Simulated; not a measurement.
**Nudged elastic band run: Mg₁₂BCl₃O₁₂**

Input file:

```yaml
crystal:
  lattice:
    - [5.471592, 0.0, 0.0]
    - [2.735796, 4.738538, 0.0]
    - [0.0, 0.0, 18.58442]
  atoms:
    - { symbol: Mg, position: [0.0, 0.0, 0.0538085] }
    - { symbol: O, position: [0.3333333, 0.8333333, 0.1139064] }
    - { symbol: Mg, position: [0.0, 0.5, 0.0538085] }
    - { symbol: O, position: [0.3333333, 0.3333333, 0.1139064] }
    - { symbol: Mg, position: [0.5, 0.0, 0.0538085] }
    - { symbol: O, position: [0.8333333, 0.8333333, 0.1139064] }
    - { symbol: Mg, position: [0.5, 0.5, 0.0538085] }
    - { symbol: O, position: [0.8333333, 0.3333333, 0.1139064] }
    - { symbol: Mg, position: [0.66681852, 0.66763131, 0.18796814] }
    - { symbol: O, position: [1.00327414, 0.49946311, 0.25105229] }
    - { symbol: Mg, position: [0.66682335, 0.16564017, 0.18796945] }
    - { symbol: O, position: [1.00327442, 0.9973782, 0.25105371] }
    - { symbol: Mg, position: [0.16586589, 0.66711162, 0.18699736] }
    - { symbol: O, position: [0.49649786, 0.50181306, 0.24866658] }
    - { symbol: Mg, position: [0.16694145, 0.16657202, 0.18754729] }
    - { symbol: O, position: [0.49714458, 0.00148948, 0.24965297] }
    - { symbol: Mg, position: [0.33627951, 0.33737602, 0.32303427] }
    - { symbol: O, position: [0.66172511, 0.17456074, 0.38060169] }
    - { symbol: Mg, position: [0.33625728, 0.82656604, 0.32303617] }
    - { symbol: O, position: [0.6617028, 0.66391006, 0.38060398] }
    - { symbol: Mg, position: [0.82735951, 0.33640949, 0.32083055] }
    - { symbol: O, position: [0.16432731, 0.16796464, 0.38188297] }
    - { symbol: Mg, position: [0.82998522, 0.83509254, 0.32554825] }
    - { symbol: O, position: [0.16203459, 0.6690896, 0.39124954] }
    - { symbol: B, position: [0.16349252, 0.66840565, 0.46364487] }
    - { symbol: Cl, position: [-0.14590215, 0.82320385, 0.51857666] }
    - { symbol: Cl, position: [0.16196651, 0.16925992, 0.46872872] }
    - { symbol: Cl, position: [0.47232985, 0.51409192, 0.51847512] }
basis:
  ecutwfc: 420.0
kpoints:
  mp_grid: { grid: [2, 2, 1] }
hamiltonian:
  xc: pbesol
  pseudopotentials: { kind: paw, paw: { folder: soft_1 } }
scf:
  occupations: { method: gaussian, width: 0.05 }
  lower_state_search: "off"
neb:
  images: 5
  f_tol: 0.05
  initial_path: idpp
  max_iterations: 41
  spring: { min: 2.0, max: 10.0 }
  constraints: [{ sites: [0, 1, 2, 3, 4, 5, 6, 7] }]
  final_atoms:
    - { symbol: Mg, position: [0.0, 0.0, 0.05380851] }
    - { symbol: O, position: [0.33333338, 0.83333332, 0.11390638] }
    - { symbol: Mg, position: [2.0e-08, 0.49999999, 0.05380851] }
    - { symbol: O, position: [0.33333336, 0.33333333, 0.11390638] }
    - { symbol: Mg, position: [0.50000002, 0.0, 0.05380851] }
    - { symbol: O, position: [0.8333334, 0.83333332, 0.11390638] }
    - { symbol: Mg, position: [0.50000004, 0.49999999, 0.05380851] }
    - { symbol: O, position: [0.83333339, 0.33333333, 0.11390638] }
    - { symbol: Mg, position: [0.66120093, 0.66926984, 0.19049421] }
    - { symbol: O, position: [0.99938379, 0.50015836, 0.25244957] }
    - { symbol: Mg, position: [0.66679841, 0.16649395, 0.18613618] }
    - { symbol: O, position: [0.99143161, 1.00412812, 0.24937455] }
    - { symbol: Mg, position: [0.16919239, 0.66969872, 0.19071656] }
    - { symbol: O, position: [0.50436491, 0.49199467, 0.24913378] }
    - { symbol: Mg, position: [0.1692008, 0.16079195, 0.19072375] }
    - { symbol: O, position: [0.50440404, 0.00340318, 0.24912374] }
    - { symbol: Mg, position: [0.33711714, 0.33127858, 0.31736198] }
    - { symbol: O, position: [0.66690101, 0.16631778, 0.37941593] }
    - { symbol: Mg, position: [0.3321173, 0.83377031, 0.44094413] }
    - { symbol: O, position: [0.71678351, 0.64132467, 0.39921933] }
    - { symbol: Mg, position: [0.8317801, 0.33211964, 0.31842229] }
    - { symbol: O, position: [0.14624748, 0.21084937, 0.39480939] }
    - { symbol: Mg, position: [0.83180856, 0.83565381, 0.31845911] }
    - { symbol: O, position: [0.14618985, 0.64236482, 0.39487687] }
    - { symbol: B, position: [0.00633496, 0.49651768, 0.41457403] }
    - { symbol: Cl, position: [-0.35067286, 1.17488038, 0.46766513] }
    - { symbol: Cl, position: [0.16770795, -0.08443359, 0.56313686] }
    - { symbol: Cl, position: [0.12282449, 0.43798196, 0.5562451] }
  order_check: true
```

Launched with:

```bash
$ dft run input.yaml --threads 2 --pin off --max-ram 5120MiB --backend cpu --events-out ev --progress --plain --runs-dir out
```

Output, in part (warnings, iteration lines):

```
NEB end point (image 0): max|allowed force component| = 8.392e-3 eV/Å (the criterion of neb.relax_end_points is 1.000e-2)
NEB end point (image 6): max|allowed force component| = 2.000e-2 eV/Å (the criterion of neb.relax_end_points is 1.000e-2)
NEB iter   1: max|band force component| = 3.830e0 eV/Å  barrier→ = 4.3074 eV  barrier← = 9.0057 eV  Δτ_max = 0.2000 Å  (191 SCF iters)
NEB iter   2: max|band force component| = 2.767e0 eV/Å  barrier→ = 3.3731 eV  barrier← = 8.0714 eV  Δτ_max = 0.2000 Å  (101 SCF iters)
NEB iter   3: max|band force component| = 2.252e0 eV/Å  barrier→ = 2.8208 eV  barrier← = 7.5191 eV  Δτ_max = 0.2000 Å  (96 SCF iters)
NEB iter   4: max|band force component| = 2.579e0 eV/Å  barrier→ = 2.5858 eV  barrier← = 7.2841 eV  Δτ_max = 0.2000 Å  (86 SCF iters)
NEB iter   5: max|band force component| = 2.616e0 eV/Å  barrier→ = 1.9886 eV  barrier← = 6.6869 eV  Δτ_max = 0.2000 Å  (99 SCF iters)
NEB iter   6: max|band force component| = 7.908e0 eV/Å  barrier→ = 2.3713 eV  barrier← = 7.0696 eV  Δτ_max = 0.1011 Å  (84 SCF iters)
NEB iter   7: max|band force component| = 2.612e0 eV/Å  barrier→ = 1.5534 eV  barrier← = 6.2517 eV  Δτ_max = 0.2000 Å  (72 SCF iters)
NEB iter   8: max|band force component| = 2.210e0 eV/Å  barrier→ = 1.3562 eV  barrier← = 6.0545 eV  Δτ_max = 0.1010 Å  (74 SCF iters)
[... lines left out ...]
Error: NEB band did not converge after 41 iterations: max|band force component| = 4.24e0 eV/Å (threshold 5.0e-2); raise `neb.max_iterations` in a new run, which can start from the last band evaluated (`neb.initial_path`, with `crystal.atoms` and `neb.final_atoms` set to its first and last images), …
```

It did not converge within its limit. The band didn't meet its force threshold, so its energies are provisional: the largest band force was still 4.24 eV/Å, and over the last iterations the top moved between 0.15 and 0.19 eV. Neighbouring images lie up to 2.9 Å apart, so the band is torn or far too coarse. Limits of this set-up: coarse k mesh, thin slab, slab without dipole correction, no dispersion correction for a molecule that may bind weakly, PAW files made for another functional.

Final band (atoms are numbered from 1 in the order of the input):

```
image  path coordinate (Å)  energy (eV)  Mg9–Mg19 (Å)  O12–Mg19 (Å)  Mg13–Mg19 (Å)
    0                 0.00        0.000          2.96          2.07           2.97
    1                 0.98        0.146          3.04          2.09           3.02
    2                 1.96        0.071          3.08          2.22           3.11
    3                 3.63       -0.015          3.52          2.89           3.56
    4                 5.49       -1.440          3.13          2.37           3.17
    5                 8.40       -2.672          4.64          3.68           4.65
    6                11.33       -4.698          4.91          3.91           4.90
```

Run time: 56 min on 2 threads of Arm Neoverse V1, on a shared host, peak memory 1.6 GiB.
